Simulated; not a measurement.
# DyTe2As3: a trial structure relaxed, part 3 of 4

Aim: relax a trial structure of DyTe2As3 and see where it ends.

DFT PBE, scalar-relativistic, plane waves, PAW; 4f electrons in the core of a trivalent norm-conserving potential. Earlier steps stand in the parts before.

### 4 Another rough relaxation

The end of the coarse run is made exact in the group found at a tolerance of 0.06 Å and reduced to its primitive cell.

input.yaml reads:

```yaml
crystal:
  lattice:
    - [2.7662941827, 1.5971206911, 5.4629560322]
    - [-2.7662941827, 1.5971206911, 5.4629560322]
    - [0.0, -3.1942413821, 5.4629560322]
  atoms:
    - { symbol: Dy, position: [0.0, 0.0, 0.0] }
    - { symbol: Te, position: [0.653281433, 0.653281433, 0.653281433] }
    - { symbol: Te, position: [0.346718567, 0.346718567, 0.346718567] }
    - { symbol: As, position: [0.0, 0.5, 0.0] }
    - { symbol: As, position: [0.5, 0.0, 0.0] }
    - { symbol: As, position: [0.0, 0.0, 0.5] }
basis:
  ecutwfc: 630
kpoints:
  mp_grid: { grid: [6, 6, 6] }
hamiltonian:
  xc: pbe
  pseudopotentials:
    kind: paw
    paw: { Dy: "pseudopotentials/pbe/nc/lanthanide_3plus/Dy.nc.paw" }
scf:
  occupations: { method: gaussian, width: 0.1 }
  lower_state_search: "off"
output:
  forces: true
  stress: true
  eigenvalues: true
relax:
  adjacent_minimum: "off"
  f_tol: 0.04
  max_steps: 70
  cell: { stress_tol: 0.4 }
```

Launch:

```sh
$ dft run input.yaml --threads 1 --pin off --max-ram 2560MiB --backend cpu --events-out ev --progress --plain --runs-dir out
```

The log of the run, shortened:

```text
[...]
relax step   7: F+E_penalty+E_count = -29710.87703884 eV  Δ(F+E_penalty+E_count) = -6.733e-3 eV  max|allowed force component| = 1.244e-2 eV/Å  Δτ_max = 0.0000 Å  P = -0.079 GPa  Ω = 154.276 Å³  stress off target by 1.01e-1 GPa  SCF on the basis re-selected at this cell (its energy is not [...]
SCF converged after 5 iterations
Free energy (F): -29710.877039 eV
[...]
E sigma→0 (E₀):  -29710.862368 eV
[...]
  atoms:
    - { symbol: Dy, position: [-1.7641278068870417e-20, -1.764127806887049e-20, -1.764127806947591e-20] }
    - { symbol: Te, position: [0.6765885832817884, 0.6765885832817884, 0.6765885832817884] }
    - { symbol: Te, position: [0.3234114167182115, 0.3234114167182115, 0.3234114167182115] }
    - { symbol: As, position: [-2.7755575615628914e-17, 0.5, 0.0] }
    - { symbol: As, position: [0.5, -2.7755575615628914e-17, 0.0] }
    - { symbol: As, position: [0.0, 0.0, 0.5] }
```

It took 2.8 min on 1 thread of Arm Neoverse V2, shared host; peak memory 0.7 GiB.

### 5 Full relaxation

The end of the coarse run is made exact in the group found at a tolerance of 0.06 Å and reduced to its primitive cell.

input.yaml reads:

```yaml
crystal:
  lattice:
    - [2.9676011766, 1.7133453382, 5.0570590271]
    - [-2.9676011766, 1.7133453382, 5.0570590271]
    - [0.0, -3.4266906764, 5.0570590271]
  atoms:
    - { symbol: Dy, position: [0.0, 0.0, 0.0] }
    - { symbol: Te, position: [0.6765885833, 0.6765885833, 0.6765885833] }
    - { symbol: Te, position: [0.3234114167, 0.3234114167, 0.3234114167] }
    - { symbol: As, position: [0.0, 0.5, 0.0] }
    - { symbol: As, position: [0.5, 0.0, 0.0] }
    - { symbol: As, position: [0.0, 0.0, 0.5] }
basis:
  ecutwfc: 630
kpoints:
  mp_grid: { grid: [12, 12, 12] }
hamiltonian:
  xc: pbe
  pseudopotentials:
    kind: paw
    paw: { Dy: "pseudopotentials/pbe/nc/lanthanide_3plus/Dy.nc.paw" }
scf:
  occupations: { method: gaussian, width: 0.1 }
output:
  forces: true
  stress: true
  eigenvalues: true
  write_density: true
  write_potential: true
  elf: true
  volumetric_format: npy
relax:
  adjacent_minimum: "off"
  f_tol: 0.01
  max_steps: 80
  cell: { stress_tol: 0.05 }
```

Launch:

```sh
$ dft run input.yaml --threads 1 --pin off --max-ram 2560MiB --backend cpu --events-out ev --progress --plain --runs-dir out
```

The log of the run:

```text
Warning: RAYON_NUM_THREADS=1 ignored (pool sized by the plan → 1); use --threads N
Dy: read from a norm-conserving record beside PAW files; such a site has no one-centre terms, and under a hybrid no exact exchange with its core (scaled_semilocal), whatever hamiltonian.pseudopotentials.frozen_core_exchange says
[... 10 set-up lines as earlier in the session ...]
Crystal: 6 atoms, lattice volume = 154.276 Å³
Basis set: ecut = 630 eV, 5553 PW (Γ), exchange–correlation on 108×108×108 points (8 copies of the dense FFT grid, shifted against one another)
Bands: 53, of which v1, the nominal top of the filled ones, is band 44 counted from 1 (43 counted from 0)
[... 1 set-up line as earlier in the session ...]
Space group: R-3m (ITA 166), of the structure as read, at distance tolerance 5.4e-5 Å
k-points: 189 of 1728
[... 9 set-up lines as earlier in the session ...]
SCF iter   1: F=—  HF=-29712.476491 eV  |F-HF|=—  |Δ(HF+E_count)|=         —  Δρ=3.70e-2  dr2=7.27e0  ethr=3.10e-3  ⟨swp⟩=7.4  Hψ=38743  notcnv=0
preconditioner: auto → LDOS  [metal: Δε(μ)=0.005 eV  Ē_g=7.405 eV  σ=0.100 eV  W_gap=0.03  n_scr=50 (ndim 8)  ℏωp=16.4 eV  f_vac=0.020  D(μ)=4.80/eV (n_scr^D=26)  β→1.0]
SCF iter   2: F=—  HF=-29710.988825 eV  |F-HF|=—  |Δ(HF+E_count)|=    1.49e0  Δρ=1.44e-2  dr2=3.06e-1  ethr=3.10e-3  ⟨swp⟩=4.0  Hψ=18697  notcnv=0  defer=465
SCF iter   3: F=—  HF=-29710.940159 eV  |F-HF|=—  |Δ(HF+E_count)|=   4.87e-2  Δρ=5.00e-3  dr2=3.82e-2  ethr=3.48e-4  ⟨swp⟩=3.0  Hψ=22473  notcnv=0  defer=461
SCF iter   4: F=—  HF=-29710.929668 eV  |F-HF|=—  |Δ(HF+E_count)|=   1.05e-2  Δρ=2.18e-3  dr2=7.48e-3  ethr=4.34e-5  ⟨swp⟩=3.0  Hψ=20135  notcnv=0  defer=461
SCF iter   5: F=—  HF=-29710.926474 eV  |F-HF|=—  |Δ(HF+E_count)|=   3.19e-3  Δρ=6.58e-4  dr2=7.25e-4  ethr=8.50e-6  ⟨swp⟩=2.8  Hψ=18584  notcnv=0  defer=461
SCF iter   6: F=—  HF=-29710.926183 eV  |F-HF|=—  |Δ(HF+E_count)|=   2.90e-4  Δρ=2.21e-4  dr2=1.04e-4  ethr=8.24e-7  ⟨swp⟩=2.9  Hψ=19095  notcnv=0  defer=461
SCF iter   7: F=—  HF=-29710.926154 eV  |F-HF|=—  |Δ(HF+E_count)|=   2.94e-5  Δρ=4.74e-5  dr2=3.97e-6  ethr=1.18e-7  ⟨swp⟩=2.9  Hψ=19197  notcnv=0  defer=461
SCF iter   8: F=—  HF=-29710.926112 eV  |F-HF|=—  |Δ(HF+E_count)|=   4.16e-5  Δρ=1.63e-5  dr2=3.59e-7  ethr=4.51e-9  ⟨swp⟩=3.0  Hψ=20178  notcnv=0  defer=461
SCF iter   9: F=-29710.926112 eV  HF=-29710.926112 eV  |F-HF|=3.81e-9  |Δ(HF+E_count)|=   6.03e-8  Δρ=4.34e-6  dr2=1.99e-8  ethr=1.14e-10  ⟨swp⟩=22.7  Hψ=88635  notcnv=0
SCF 1 converged in 9 iterations: F = -29710.926112 eV  dr2 = 1.99e-8
relax step   1: F+E_penalty+E_count = -29710.92611231 eV  Δ(F+E_penalty+E_count) = +0.000e0 eV  max|allowed force component| = 1.461e-1 eV/Å  Δτ_max = 0.0000 Å  P = -0.091 GPa  Ω = 154.276 Å³  (9 SCF iters, dr2 threshold 1.00e-7 eV, accepted)
Crystal: 6 atoms, lattice volume = 155.191 Å³
Basis set: ecut = 630 eV, 5589 PW (Γ), exchange–correlation on 108×108×108 points (8 copies of the dense FFT grid, shifted against one another)
[... 2 set-up lines as earlier in the session ...]
iter 1 solved again at ethr=5.94e-6 eV; its pass at ethr=3.10e-3 eV (dr2=5.23e-3 eV) is discarded
SCF iter   1: F=—  HF=-29710.935085 eV  |F-HF|=—  |Δ(HF+E_count)|=         —  Δρ=1.15e-3  dr2=5.65e-3  ethr=5.94e-6  ⟨swp⟩=3.0  Hψ=48532  notcnv=0
preconditioner: auto → LDOS  [metal: Δε(μ)=0.001 eV  Ē_g=7.895 eV  σ=0.100 eV  W_gap=0.01  n_scr=50 (ndim 8)  ℏωp=16.3 eV  f_vac=0.030  D(μ)=3.62/eV (n_scr^D=14)  β→1.0]
SCF iter   2: F=—  HF=-29710.933698 eV  |F-HF|=—  |Δ(HF+E_count)|=   1.39e-3  Δρ=3.96e-4  dr2=2.75e-4  ethr=5.94e-6  ⟨swp⟩=2.8  Hψ=14979  notcnv=0
SCF iter   3: F=—  HF=-29710.933601 eV  |F-HF|=—  |Δ(HF+E_count)|=   9.72e-5  Δρ=1.16e-4  dr2=4.48e-5  ethr=3.12e-7  ⟨swp⟩=3.0  Hψ=20278  notcnv=0
SCF iter   4: F=—  HF=-29710.933587 eV  |F-HF|=—  |Δ(HF+E_count)|=   1.35e-5  Δρ=4.21e-5  dr2=4.27e-6  ethr=5.09e-8  ⟨swp⟩=2.7  Hψ=18871  notcnv=0
SCF iter   5: F=-29710.933585 eV  HF=-29710.933586 eV  |F-HF|=2.54e-7  |Δ(HF+E_count)|=   1.74e-6  Δρ=1.11e-5  dr2=3.30e-7  ethr=6.82e-10  ⟨swp⟩=17.5  Hψ=96958  notcnv=0
SCF 2 converged in 5 iterations: F = -29710.933585 eV  dr2 = 3.30e-7
relax step   2: F+E_penalty+E_count = -29710.93358539 eV  Δ(F+E_penalty+E_count) = -7.473e-3 eV  max|allowed force component| = 1.212e-2 eV/Å  Δτ_max = 0.0384 Å  P = +0.178 GPa  Ω = 155.191 Å³  energy of the carried Pulay correction = -1.327e-4 eV  (5 SCF iters, dr2 threshold 6.00e-7 eV, accepted)
Crystal: 6 atoms, lattice volume = 156.443 Å³
Basis set: ecut = 630 eV, 5667 PW (Γ), exchange–correlation on 108×108×108 points (8 copies of the dense FFT grid, shifted against one another)
iter 1 solved again at ethr=2.30e-6 eV; its pass at ethr=3.10e-3 eV (dr2=2.03e-3 eV) is discarded
SCF iter   1: F=—  HF=-29710.934974 eV  |F-HF|=—  |Δ(HF+E_count)|=         —  Δρ=6.62e-4  dr2=2.06e-3  ethr=2.30e-6  ⟨swp⟩=3.0  Hψ=48694  notcnv=0
preconditioner: auto → LDOS  [metal: Δε(μ)=0.003 eV  Ē_g=7.852 eV  σ=0.100 eV  W_gap=0.02  n_scr=50 (ndim 8)  ℏωp=16.3 eV  f_vac=0.030  D(μ)=3.37/eV (n_scr^D=14)  β→1.0]
SCF iter   2: F=—  HF=-29710.934422 eV  |F-HF|=—  |Δ(HF+E_count)|=   5.52e-4  Δρ=2.18e-4  dr2=9.47e-5  ethr=2.30e-6  ⟨swp⟩=2.8  Hψ=14253  notcnv=0
SCF iter   3: F=—  HF=-29710.934358 eV  |F-HF|=—  |Δ(HF+E_count)|=   6.36e-5  Δρ=6.23e-5  dr2=1.01e-5  ethr=1.08e-7  ⟨swp⟩=3.0  Hψ=20405  notcnv=0
SCF iter   4: F=—  HF=-29710.934356 eV  |F-HF|=—  |Δ(HF+E_count)|=   2.10e-6  Δρ=2.74e-5  dr2=1.38e-6  ethr=1.15e-8  ⟨swp⟩=2.8  Hψ=18904  notcnv=0
SCF iter   5: F=-29710.934356 eV  HF=-29710.934356 eV  |F-HF|=8.61e-9  |Δ(HF+E_count)|=   4.97e-7  Δρ=5.27e-6  dr2=3.46e-8  ethr=2.22e-10  ⟨swp⟩=16.4  Hψ=84211  notcnv=0
SCF 3 converged in 5 iterations: F = -29710.934356 eV  dr2 = 3.46e-8
  Residual-converged pass: ⟨swp⟩=1.0  Hψ=10777  notcnv=0  max |occ|·‖R‖ = 7.1e-9 eV (tolerance 1.0e-8 eV)  dr2=3.46e-8  dr2_onsite=6.67e-9  max |Δocc| = 1.1e-10
relax step   3: F+E_penalty+E_count = -29710.93435578 eV  Δ(F+E_penalty+E_count) = -7.704e-4 eV  max|allowed force component| = 1.385e-3 eV/Å  Δτ_max = 0.0012 Å  P = -0.192 GPa  Ω = 156.443 Å³  energy of the carried Pulay correction = -3.131e-4 eV  (5 SCF iters, dr2 threshold 1.96e-7 eV, accepted)
Crystal: 6 atoms, lattice volume = 155.767 Å³
Basis set: ecut = 630 eV, 5655 PW (Γ), exchange–correlation on 108×108×108 points (8 copies of the dense FFT grid, shifted against one another)
iter 1 solved again at ethr=7.14e-7 eV; its pass at ethr=3.10e-3 eV (dr2=6.28e-4 eV) is discarded
SCF iter   1: F=—  HF=-29710.935145 eV  |F-HF|=—  |Δ(HF+E_count)|=         —  Δρ=3.34e-4  dr2=6.69e-4  ethr=7.14e-7  ⟨swp⟩=3.0  Hψ=46984  notcnv=0
preconditioner: auto → LDOS  [metal: Δε(μ)=0.002 eV  Ē_g=7.853 eV  σ=0.100 eV  W_gap=0.01  n_scr=50 (ndim 8)  ℏωp=16.3 eV  f_vac=0.028  D(μ)=3.45/eV (n_scr^D=14)  β→1.0]
SCF iter   2: F=—  HF=-29710.934969 eV  |F-HF|=—  |Δ(HF+E_count)|=   1.76e-4  Δρ=1.27e-4  dr2=2.65e-5  ethr=7.14e-7  ⟨swp⟩=2.9  Hψ=13604  notcnv=0
SCF iter   3: F=—  HF=-29710.934922 eV  |F-HF|=—  |Δ(HF+E_count)|=   4.77e-5  Δρ=3.65e-5  dr2=3.62e-6  ethr=3.02e-8  ⟨swp⟩=3.0  Hψ=20629  notcnv=0
SCF iter   4: F=—  HF=-29710.934921 eV  |F-HF|=—  |Δ(HF+E_count)|=   8.80e-7  Δρ=1.72e-5  dr2=6.23e-7  ethr=4.11e-9  ⟨swp⟩=2.8  Hψ=19479  notcnv=0
SCF iter   5: F=-29710.934921 eV  HF=-29710.934921 eV  |F-HF|=6.76e-9  |Δ(HF+E_count)|=   2.25e-7  Δρ=3.18e-6  dr2=1.57e-8  ethr=1.66e-10  ⟨swp⟩=16.2  Hψ=82151  notcnv=0
SCF 4 converged in 5 iterations: F = -29710.934921 eV  dr2 = 1.57e-8
relax step   4: F+E_penalty+E_count = -29710.93492050 eV  Δ(F+E_penalty+E_count) = -5.647e-4 eV  max|allowed force component| = 2.754e-3 eV/Å  Δτ_max = 0.0067 Å  P = -0.002 GPa  Ω = 155.767 Å³  energy of the carried Pulay correction = -2.159e-4 eV  (5 SCF iters, dr2 threshold 1.46e-7 eV, accepted)
Basis set: ecut = 630 eV, 5655 PW (Γ), exchange–correlation on 100×100×100 points (8 copies of the dense FFT grid, shifted against one another)
[... 1 set-up line as earlier in the session ...]
iter 1 solved again at ethr=1.75e-7 eV; its pass at ethr=3.10e-3 eV (dr2=1.54e-4 eV) is discarded
SCF iter   1: F=—  HF=-29710.935190 eV  |F-HF|=—  |Δ(HF+E_count)|=         —  Δρ=2.61e-5  dr2=7.07e-8  ethr=1.75e-7  ⟨swp⟩=5.8  Hψ=68643  notcnv=0
eigensolver tolerance schedule: the retry pair's looser diagonalisation over-reported the residual by 2174.41 of it (diagonalisation noise at 0.14 of the residual, at the tolerance the schedule requests for it); recorded, not acted on — ethr = c·dr2/N_el stays at c = 1.0e-1
preconditioner: auto → LDOS  [metal: Δε(μ)=0.003 eV  Ē_g=7.858 eV  σ=0.100 eV  W_gap=0.02  n_scr=50 (ndim 8)  ℏωp=16.3 eV  f_vac=0.030  D(μ)=3.44/eV (n_scr^D=14)  β→1.0]
SCF iter   2: F=—  HF=-29710.935168 eV  |F-HF|=—  |Δ(HF+E_count)|=   2.21e-5  Δρ=2.35e-6  dr2=8.68e-9  ethr=8.04e-11  ⟨swp⟩=4.4  Hψ=28744  notcnv=0
SCF iter   3: F=—  HF=-29710.935168 eV  |F-HF|=—  |Δ(HF+E_count)|=   3.81e-9  Δρ=9.89e-7  dr2=1.75e-9  ethr=9.86e-12  ⟨swp⟩=3.0  Hψ=20370  notcnv=0
SCF iter   4: F=—  HF=-29710.935168 eV  |F-HF|=—  |Δ(HF+E_count)|=  4.22e-10  Δρ=3.58e-7  dr2=1.96e-10  ethr=1.99e-12  ⟨swp⟩=2.7  Hψ=19408  notcnv=0
SCF iter   5: F=-29710.935168 eV  HF=-29710.935168 eV  |F-HF|=0.00e0  |Δ(HF+E_count)|=  1.86e-10  Δρ=1.15e-7  dr2=2.60e-11  ethr=1.00e-12  ⟨swp⟩=11.9  Hψ=59550  notcnv=0
SCF 5 converged in 5 iterations: F = -29710.935168 eV  dr2 = 2.60e-11
relax step   5: F+E_penalty+E_count = -29710.93516807 eV  Δ(F+E_penalty+E_count) = -2.476e-4 eV  max|allowed force component| = 2.761e-3 eV/Å  Δτ_max = 0.0000 Å  P = +0.001 GPa  Ω = 155.767 Å³  stress off target by 4.25e-3 GPa  SCF on the basis re-selected at this cell (its energy is not comparable with the rows above)  (5 SCF iters)
basis re-selected at this cell: Δ(F+E_penalty+E_count) = -2.476e-4 eV, ΔP = +0.003 GPa vs the last step (what re-selecting the basis moved, of the pressure what is left beyond the Pulay correction that the steps carried, after the strain that the cell walked since its last selection, with what the two solves' SCF thresholds leave and, on support functions, any second-order correction that the steps lacked; it is no measure of the basis error at this ecutwfc). The dense FFT grid was sized anew with the basis: this SCF ran on 50×50×50 points, the steps before it on 54×54×54, so part of this shift can come from that change (see relax.cell in the input reference). This SCF's stress stands 4.25e-3 GPa from its target on what of the cell is left free (relax.cell.stress_tol is 5.00e-2 GPa) and its largest allowed force component is 2.76e-3 eV/Å (relax.f_tol is 1.00e-2 eV/Å): within both
SCF converged after 5 iterations
Free energy (F): -29710.935168 eV
Harris-Foulkes:  -29710.935168 eV  (|F-HF|=0.00e0)
Internal energy: -29710.917946 eV  (E = F + TS)
E sigma→0 (E₀):  -29710.926557 eV
Entropy (-TS):   -0.017222 eV (-2.870 meV/atom)
Fermi energy:    10.532235 eV
--- Per-component energies (eV) ---
  E_band       = -1304.009309
  E_kinetic    = 954.293021
  E_local      = -8344.938279  (includes V_loc(G=0)·N_el)
  E_nonlocal   = -2609.856279
  E_hartree    = 4701.518144
  E_xc         = -784.444541
  E_vxc        = -647.320380  (∫ρ·V_xc dr)
  E_paw        = -14827.272694  (= ΣΔE_a)
  E_vpaw       = -59.223475  (= ΣTr[D̂ρ^β])
  E_aug_tail   = 0.000050  (compensation charges beyond the density's cutoff)
  E_ewald      = -8800.217368
  E_smearing   = -0.017222  (= −TS)
  E_closure    = 0.000000  (closes the sum)
  Σ components = -29710.935168   (vs F -29710.935168, Δ=0.00e0)
--- Forces (eV/Å), atoms counted from 1 ---
  atom   1  Dy    -0.00000000    -0.00000000    -0.00000000
  atom   2  Te     0.00000000    -0.00000000    -0.00276052
  atom   3  Te    -0.00000000     0.00000000     0.00276052
  atom   4  As    -0.00000000     0.00000000     0.00000000
  atom   5  As     0.00000000     0.00000000     0.00000000
  atom   6  As     0.00000000    -0.00000000    -0.00000000
  max |Σ_I F_I| component: 4.34e-19 eV/Å
--- Stress (GPa, compression-positive) ---
        0.003619      -0.000000      -0.000000
       -0.000000       0.003619       0.000000
       -0.000000       0.000000      -0.004249
  P = ⅓ Tr σ = 0.0010 GPa (0.010 kbar)
--- Band table (eV; the first three rows and the last of 189) ---
  k-point 0: bands = ["-37.7638", "-26.6511", "-26.6419", "-26.6398", "-26.6398", "-26.6378", "-26.6378", "-26.6227", "-26.6227", "-26.6146", "-26.6146", "-25.5025", "-25.4884", "-25.4884", "-25.4750", "-25.4750", "-25.4567", "-25.4530", "-25.4305", "-25.4305", "-25.3553", "-25.3497", "-25.3497", "-25.3457", "-25.3457", "-25.3329", "-13.5306", "-13.5306", "-13.4960", "-3.3436", "-0.3215", "0.0936", "0.6967", "0.6967", "4.8779", "6.2775", "6.6964", "6.6964", "7.2052", "7.2052", "7.3603", "7.3603", "8.6026", "12.2234", "12.4463", "12.4463", "12.6549", "12.8096", "12.8096", "13.2835", "13.9096", "13.9135", "13.9135"]
  k-point 1: bands = ["-37.7638", "-26.6510", "-26.6422", "-26.6399", "-26.6398", "-26.6377", "-26.6376", "-26.6229", "-26.6226", "-26.6146", "-26.6144", "-25.5023", "-25.4886", "-25.4884", "-25.4750", "-25.4746", "-25.4563", "-25.4533", "-25.4309", "-25.4305", "-25.3552", "-25.3497", "-25.3495", "-25.3458", "-25.3457", "-25.3332", "-13.5309", "-13.5307", "-13.4961", "-3.3093", "-0.4520", "0.1219", "0.6935", "0.7408", "4.8838", "6.3031", "6.4705", "6.7417", "7.0745", "7.3967", "7.4005", "7.5186", "8.8035", "11.7144", "12.3465", "12.4317", "12.7723", "12.7916", "13.0699", "13.3416", "13.7316", "14.0353", "14.0974"]
  k-point 2: bands = ["-37.7638", "-26.6508", "-26.6430", "-26.6402", "-26.6397", "-26.6374", "-26.6373", "-26.6236", "-26.6226", "-26.6144", "-26.6138", "-25.5016", "-25.4891", "-25.4882", "-25.4748", "-25.4735", "-25.4552", "-25.4541", "-25.4321", "-25.4306", "-25.3548", "-25.3498", "-25.3489", "-25.3463", "-25.3457", "-25.3340", "-13.5319", "-13.5308", "-13.4963", "-3.2079", "-0.7459", "0.1784", "0.6848", "0.8073", "4.9169", "6.1625", "6.3040", "6.6046", "7.1420", "7.5588", "7.6088", "8.0303", "9.1727", "11.0186", "11.9476", "12.6047", "12.6744", "12.9472", "12.9500", "13.2898", "13.8290", "13.9035", "14.2330"]
  k-point 188: bands = ["-37.7637", "-26.6503", "-26.6427", "-26.6408", "-26.6408", "-26.6367", "-26.6367", "-26.6225", "-26.6225", "-26.6149", "-26.6149", "-25.5026", "-25.4884", "-25.4884", "-25.4750", "-25.4750", "-25.4566", "-25.4530", "-25.4305", "-25.4305", "-25.3561", "-25.3497", "-25.3497", "-25.3457", "-25.3457", "-25.3329", "-13.5311", "-13.5311", "-13.5020", "-2.5036", "-1.9438", "0.7932", "0.8410", "0.8410", "4.2801", "5.2632", "5.2632", "7.0508", "7.4314", "7.4314", "8.8645", "9.7710", "9.7710", "10.5083", "10.5083", "11.8634", "13.2466", "13.2476", "13.2476", "13.4045", "14.2624", "14.2624", "14.5253"]
--- Relaxed structure (4 steps of the walk, 4 accepted, 1 SCFs on fresh bases) ---
  F+E_penalty+E_count = -29710.93516807 eV   max|allowed force component| = 2.761e-3 eV/Å   (the final SCF, on the basis selected at the relaxed cell)
  cell:  # Å, volume = 155.7668 Å³
    - [2.9921793618398045, 1.7275355600218536, 5.022374965435971]
    - [-2.9921793618398045, 1.7275355600218536, 5.022374965435971]
    - [-7.753447580409803e-34, -3.455071120043707, 5.022374965435971]
  atoms:
    - { symbol: Dy, position: [-2.3821534889820474e-21, -2.382153488982089e-21, -2.3821534889820395e-21] }
    - { symbol: Te, position: [0.6787553697623104, 0.6787553697623104, 0.6787553697623104] }
    - { symbol: Te, position: [0.32124463023768973, 0.32124463023768973, 0.32124463023768973] }
    - { symbol: As, position: [5.551115123125783e-17, 0.49999999999999994, 2.7755575615628914e-17] }
    - { symbol: As, position: [0.49999999999999994, 5.551115123125783e-17, 2.7755575615628914e-17] }
    - { symbol: As, position: [2.7755575615628914e-17, 2.7755575615628914e-17, 0.5] }
```

It took 13 min on 1 thread of Arm Neoverse V2, shared host; peak memory 1.8 GiB.

Relaxation path:

| step | energy from step 1 (eV/cell) | largest force component (eV/Å) | pressure (GPa) | volume (Å³) |
| --- | --- | --- | --- | --- |
| 1 | 0.0000 | 0.1461 | -0.09 | 154.28 |
| 2 | -0.0075 | 0.0121 | 0.18 | 155.19 |
| 3 | -0.0082 | 0.0014 | -0.19 | 156.44 |
| 4 | -0.0088 | 0.0028 | 0.00 | 155.77 |
| 5 | -0.0091 | 0.0028 | 0.00 | 155.77 |

Step 1 is the start. Step 5 repeats the geometry before it on a plane-wave basis chosen anew for that cell, so its energy need not be comparable with the rows above.

Lengths and angles in the start's conventional setting:

|  | before | after | change |
| --- | --- | --- | --- |
| a (Å) | 5.935 | 5.984 | +0.8 % |
| b (Å) | 5.935 | 5.984 | +0.8 % |
| c (Å) | 15.171 | 15.067 | -0.7 % |
| volume (Å³/atom) | 25.71 | 25.96 | +1.0 % |
| shortest distance (Å) | 2.931 | 2.900 | -1.1 % |
| space group (0.01 Å) | R-3m | R-3m | same |

The run keeps the 12 symmetry operations of the start, so it could not have lowered the symmetry.

The maps below are laid out on this run's own conventional cell (a, b, c = 5.984, 5.984, 15.067 Å).

Density in a lattice plane of the grid's cell (edges 5.98 and 15.07 Å, at 0.000 of the third edge), which holds Dy and Te and As.

Values in e/Å³, 12 rows by 6 columns:
```
 0.22  0.15  0.10  0.06  0.10  0.15
 0.15  0.45  0.43  0.10  0.43  0.45
 0.50  0.24  0.10  0.06  0.10  0.24
15.09  0.56  0.09  0.13  0.09  0.56
 0.16  0.07  0.10  0.27  0.10  0.07
 0.01  0.03  0.43 31.53  0.43  0.03
 0.16  0.07  0.10  0.27  0.10  0.07
15.09  0.56  0.09  0.13  0.09  0.56
 0.50  0.24  0.10  0.06  0.10  0.24
 0.15  0.45  0.43  0.10  0.43  0.45
 0.22  0.15  0.10  0.06  0.10  0.15
 0.61  0.57  0.09  0.13  0.09  0.57
```
Columns run along the first of these edges and rows up along the second, over one cell in 6 and 12 even steps from the bottom left corner. Atoms in the plane (fractional): Dy at (0.00, 0.00), Te at (1.00, 0.68), Te at (1.00, 0.32), As at (0.50, 0.50).

ELF in the same plane.

Ten even steps from '0' (0.00) to '9' (0.86):
```
9601111106
1266202662
1578626875
2367737763
5642111246
0362121263
1472242274
7731343137
1005777500
0027656720
1005777500
7731343137
1472242274
0362121263
5642111246
2367737763
1578626875
1266202662
9601111106
0911222119
```
Columns run along the first of these edges and rows up along the second, over one cell in 10 and 20 even steps from the bottom left corner. Atoms in the plane (fractional): Dy at (0.00, 0.00), Te at (1.00, 0.68), Te at (1.00, 0.32), As at (0.50, 0.50).

Both are smooth fields of the valence electrons: close to the nuclei they are not physical.

Outside the cores ELF peaks at 0.74 in the shell around As, 1.0 Å from As; 0.74 on the As–Dy line, 1.0 Å from As; 0.72 beside Te, off the lines to its neighbours, 1.3 Å from Te.

(Continued in part 4 of 4.)
